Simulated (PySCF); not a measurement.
# C2H8AsBO (SMILES C[AsH]B(C)O) at 4 levels

Wanted: a comparison of 4 runs (HF/3-21G, HF/def2-SVP, B3LYP/def2-SVP, MP2/cc-pVDZ) of C2H8AsBO. 

The results are computed with PySCF 2.14.0.

### 1 The molecule

The species is C2H8AsBO (13 atoms), meant as a singlet with charge 0. SMILES: `C[AsH]B(C)O`. Geometry: a GFN2-xTB relaxation, a rough one for these elements and not checked as a minimum. This is one conformer, not always the lowest.

Bond lengths: C1–As2 1.985 Å, As2–B3 2.057 Å, B3–C4 1.586 Å, B3–O5 1.335 Å, C1–H6 1.088 Å, C1–H7 1.089 Å, C1–H8 1.089 Å, As2–H9 1.523 Å, C4–H10 1.091 Å, C4–H11 1.087 Å, C4–H12 1.090 Å, O5–H13 0.959 Å. Some angles: C1–As2–B3 96.9°, As2–B3–C4 120.3°, As2–B3–O5 123.0°, C4–B3–O5 116.6°, C1–As2–H9 94.6°, B3–As2–H9 92.7°, As2–C1–H6 112.2°, As2–C1–H7 108.7°, As2–C1–H8 110.3°, B3–C4–H10 110.6°.

### 2 Energy and gradient at HF/3-21G (run 1)

run.py

```python
import pyscf.grad
from pyscf import gto

molecule = gto.M(
    atom='''
C   -1.548720   0.849610   0.904190
As  -0.506050   1.363610  -0.704470
B    0.893300  -0.139340  -0.582240
C    0.433850  -1.656310  -0.516930
O    2.209190   0.087750  -0.598650
H   -0.907600   0.556670   1.732650
H   -2.194280   0.010140   0.649090
H   -2.181860   1.676130   1.224500
H    0.384330   2.351550   0.037480
H   -0.220950  -1.894680  -1.355910
H    1.269570  -2.351070  -0.535060
H   -0.139480  -1.852220   0.389120
H    2.508690   0.998170  -0.643770
''',
    verbose=3,
    max_memory=1860,
    basis='3-21g',
)

myscf = molecule.RHF()
myscf.conv_tol = 1e-10
myscf.kernel()
if not myscf.converged:
    myscf = myscf.newton().run(myscf.mo_coeff, myscf.mo_occ)

etot = myscf.e_tot
print('Final energy', etot)
grad = myscf.Gradients().kernel()
myscf.analyze()
```

Run with:

```
$ OMP_NUM_THREADS=1 python run.py
```

Standard output:

```text
converged SCF energy = -2402.43673447029
[... 13 lines left out ...]
MO #4   energy= -49.6965702312092  occ= 2
[... 6 lines left out ...]
MO #11  energy= -5.77701400167172  occ= 2
[... 6 lines left out ...]
MO #18  energy= -1.9959728336173   occ= 2
[... 6 lines left out ...]
MO #25  energy= -0.579168734339485 occ= 2
[... 6 lines left out ...]
MO #32  energy= -0.401579354745652 occ= 2
[... 6 lines left out ...]
MO #39  energy= 0.2994957950812    occ= 0
[... 6 lines left out ...]
MO #46  energy= 0.498930998133032  occ= 0
[... 6 lines left out ...]
MO #53  energy= 0.896112434626489  occ= 0
[... 6 lines left out ...]
MO #60  energy= 1.17883992115661   occ= 0
[... 6 lines left out ...]
MO #67  energy= 1.4185805413798    occ= 0
[... 6 lines left out ...]
MO #74  energy= 3.38475241031338   occ= 0
[... 14 lines left out ...]
Dipole moment(X, Y, Z, Debye):  0.26805,  0.65510,  0.78419
```

Wall time 2.8 s (1 thread of Intel Xeon 6975P-C (Granite Rapids), shared host); peak memory 0.15 GiB.

### 3 Energy and gradient at HF/def2-SVP (run 2)

run.py

```python
# C[AsH]B(C)O
import pyscf.grad
from pyscf import gto, scf

system = gto.Mole()
system.atom = [
    ('C', (-1.548720, 0.849610, 0.904190)),
    ('As', (-0.506050, 1.363610, -0.704470)),
    ('B', (0.893300, -0.139340, -0.582240)),
    ('C', (0.433850, -1.656310, -0.516930)),
    ('O', (2.209190, 0.087750, -0.598650)),
    ('H', (-0.907600, 0.556670, 1.732650)),
    ('H', (-2.194280, 0.010140, 0.649090)),
    ('H', (-2.181860, 1.676130, 1.224500)),
    ('H', (0.384330, 2.351550, 0.037480)),
    ('H', (-0.220950, -1.894680, -1.355910)),
    ('H', (1.269570, -2.351070, -0.535060)),
    ('H', (-0.139480, -1.852220, 0.389120)),
    ('H', (2.508690, 0.998170, -0.643770)),
]
system.charge = 0
system.verbose = 4
system.basis = 'def2-svp'
system.max_memory = 1860
system.build()

mf = scf.RHF(system)
mf.conv_tol = 1e-10
mf.kernel()
if not mf.converged:
    mf = mf.newton().run(mf.mo_coeff, mf.mo_occ)

etot = mf.e_tot
print('E = %.10f Eh' % etot)
grad = mf.Gradients().kernel()
mf.analyze()
```

Run with:

```
$ OMP_NUM_THREADS=1 python run.py
```

Standard output:

```text
PySCF version 2.14.0

[... 84 lines left out ...]
Nuclear Repulsion Energy =             332.277436103633875
[... 13 lines left out ...]
MO #8   energy= -11.1984602002146  occ= 2
[... 11 lines left out ...]
MO #20  energy= -0.957482035432817 occ= 2
[... 11 lines left out ...]
MO #32  energy= -0.406332393505108 occ= 2
[... 11 lines left out ...]
MO #44  energy= 0.304975182129153  occ= 0
[... 11 lines left out ...]
MO #56  energy= 0.710392278770514  occ= 0
[... 11 lines left out ...]
MO #68  energy= 0.934105663823218  occ= 0
[... 11 lines left out ...]
MO #80  energy= 1.46806015931154   occ= 0
[... 11 lines left out ...]
MO #92  energy= 1.90204297691353   occ= 0
[... 11 lines left out ...]
MO #104 energy= 2.340096184244     occ= 0
[... 11 lines left out ...]
MO #116 energy= 3.26261967573345   occ= 0
[... 11 lines left out ...]
MO #128 energy= 4.13191996013052   occ= 0
[... 105 lines left out ...]
pop of  8 H 1s            1.07338
pop of  8 H 2s            0.00313
pop of  8 H 2px           0.00129
pop of  8 H 2py           0.00175
pop of  8 H 2pz           0.00116
pop of  9 H 1s            0.89890
pop of  9 H 2s            0.00689
pop of  9 H 2px           0.00058
pop of  9 H 2py           0.00022
pop of  9 H 2pz           0.00095
pop of  10 H 1s           0.89764
pop of  10 H 2s           0.00870
pop of  10 H 2px          0.00095
pop of  10 H 2py          0.00069
pop of  10 H 2pz          0.00002
pop of  11 H 1s           0.89901
pop of  11 H 2s           0.00663
pop of  11 H 2px          0.00046
pop of  11 H 2py          0.00021
pop of  11 H 2pz          0.00110
pop of  12 H 1s           0.64343
pop of  12 H 2s           0.01384
pop of  12 H 2px          0.00141
pop of  12 H 2py          0.00215
pop of  12 H 2pz          0.00135
 ** Mulliken atomic charges  **
charge of    0C =     -0.39036
charge of    1As =      0.16160
charge of    2B =      0.30930
charge of    3C =     -0.38373
charge of    4O =     -0.50869
charge of    5H =      0.08761
charge of    6H =      0.09305
charge of    7H =      0.09703
charge of    8H =     -0.08071
charge of    9H =      0.09246
charge of   10H =      0.09201
charge of   11H =      0.09260
charge of   12H =      0.33782
Dipole moment(X, Y, Z, Debye):  0.30899,  0.42164,  0.78356
```

Wall time 15 s (1 thread of Intel Xeon 6975P-C (Granite Rapids), shared host); peak memory 0.37 GiB.

Run 3 isn't shown in full; the table further down has it.

### 4 Energy and gradient at MP2/cc-pVDZ (run 4)

input.py

```python
import pyscf.grad
from pyscf import gto, mp

system = gto.M(
    atom='''
C     -1.548720     0.849610     0.904190
As    -0.506050     1.363610    -0.704470
B      0.893300    -0.139340    -0.582240
C      0.433850    -1.656310    -0.516930
O      2.209190     0.087750    -0.598650
H     -0.907600     0.556670     1.732650
H     -2.194280     0.010140     0.649090
H     -2.181860     1.676130     1.224500
H      0.384330     2.351550     0.037480
H     -0.220950    -1.894680    -1.355910
H      1.269570    -2.351070    -0.535060
H     -0.139480    -1.852220     0.389120
H      2.508690     0.998170    -0.643770
''',
    basis='cc-pvdz',
    spin=0,
    verbose=3,
    max_memory=1860,
)

hf = system.RHF()
hf.conv_tol = 1e-10
hf.kernel()
if not hf.converged:
    hf = hf.newton().run(hf.mo_coeff, hf.mo_occ)

pt = mp.MP2(hf, frozen=13).run()
e_final = pt.e_tot
print(f'total energy: {e_final:.8f} hartree')
grad = pt.Gradients().kernel()
hf.analyze()
```

Run with:

```
$ OMP_NUM_THREADS=1 python input.py
```

Standard output:

```text
converged SCF energy = -2414.1776261673
[... 13 lines left out ...]
MO #2   energy= -56.3181365384912  occ= 2
[... 10 lines left out ...]
MO #13  energy= -5.86584903483012  occ= 2
[... 10 lines left out ...]
MO #24  energy= -0.609996549236222 occ= 2
[... 10 lines left out ...]
MO #35  energy= 0.149587311199801  occ= 0
[... 10 lines left out ...]
MO #46  energy= 0.4053266337648    occ= 0
[... 10 lines left out ...]
MO #57  energy= 0.724157405101426  occ= 0
[... 10 lines left out ...]
MO #68  energy= 0.918786890857565  occ= 0
[... 10 lines left out ...]
MO #79  energy= 1.31686288539398   occ= 0
[... 10 lines left out ...]
MO #90  energy= 1.70379178690161   occ= 0
[... 10 lines left out ...]
MO #101 energy= 2.0353348166058    occ= 0
[... 10 lines left out ...]
MO #112 energy= 2.53708718229434   occ= 0
[... 10 lines left out ...]
MO #123 energy= 4.08776118071294   occ= 0
[... 14 lines left out ...]
Dipole moment(X, Y, Z, Debye):  0.34097,  0.35547,  0.77477
```

Run time: 38 s. Hardware: 1 thread of Intel Xeon 6975P-C (Granite Rapids), shared host; peak memory 1.7 GiB.

### 5 Overview of the runs

```tsv
run	level	integration grid	frozen core orbitals	energy (Eh)	dipole moment (D) of the reference	HOMO energy (eV)	LUMO energy (eV)	wall time
1	HF/3-21G	–	–	-2402.436734	1.06	-9.00	3.80	2.8 s
2	HF/def2-SVP	–	–	-2413.786115	0.94	-9.14	3.52	15 s
3	B3LYP/def2-SVP	5	–	-2416.671565	0.89	-6.34	-0.16	44 s
4	MP2/cc-pVDZ	–	13	-2414.871994	0.92	-9.08	3.58	38 s
```

### 6 What came out

| quantity | value |
| --- | --- |
| run 4: total energy | -2414.87199 Eh |
| run 4: dipole moment (Hartree–Fock density) | 0.92 D |
| run 4: HOMO energy (Hartree–Fock orbitals) | -9.08 eV |
| run 4: LUMO energy (Hartree–Fock orbitals) | 3.58 eV |
| run 4: HOMO–LUMO gap (Hartree–Fock orbitals) | 12.66 eV |
| run 4: correlation energy (13 core orbitals frozen) | -694.4 mEh |
| run 4: largest force on an atom | 1.551 eV/Å |

In words: Over runs 1, 2, 3 the dipole moment (its size) runs from 0.89 D (B3LYP/def2-SVP) to 1.06 D (HF/3-21G). The two ends differ in method and basis. Over runs 1, 2, 3 the HOMO–LUMO gap runs from 6.19 eV (B3LYP/def2-SVP) to 12.81 eV (HF/3-21G). All runs together took 99 s, the longest 44 s.
